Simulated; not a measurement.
# BSiGe (quartet): from a generated start to a stationary point

Computed with an electronic-structure code, Gaussian basis. Level: UKS PBE0/def2-TZVP.

### Step 1. The system as given

3 atoms, charge 0, spin multiplicity 4.

Atoms are counted from 1 here; the program's logs count them from 0.

Bond lengths: Ge1–B2 1.878 Å, B2–Si3 1.840 Å. Angles: Ge1–B2–Si3 180.0°.

Coordinates:

```xyz
3
BGeSi
Ge    0.00000    0.00000   -1.86559
B     0.00000    0.00000    0.01264
Si    0.00000    0.00000    1.85295
```

The start was built by rule and, where that kept it together, relaxed with GFN2-xTB. Sticks and bond lists go by distance. No spin-orbit coupling is included. 

### Step 2. The run

in.yaml

```yaml
crystal:
  periodic: [false, false, false]
  atoms:
    - {symbol: Ge, position_ang: [0.000000, 0.000000, -1.865585]}
    - {symbol: B, position_ang: [0.000000, 0.000000, 0.012638]}
    - {symbol: Si, position_ang: [0.000000, 0.000000, 1.852947]}
basis:
  gaussian: {orbitals: def2-TZVP}
magnetization: {spin_polarized: true, initial_magnetization: 3}
hamiltonian: {xc: pbe0}
relax: {f_tol: 0.004, max_steps: 80}
```

Launch:

```console
$ dft run in.yaml --threads 1 --pin off --events-out ev --progress --plain --max-ram 2176MiB
```

**Question.** How long does this run take on 1 thread of Arm Neoverse V1, shared host, and how much memory does it need?

About 97 s, with a peak of 0.41 GiB.
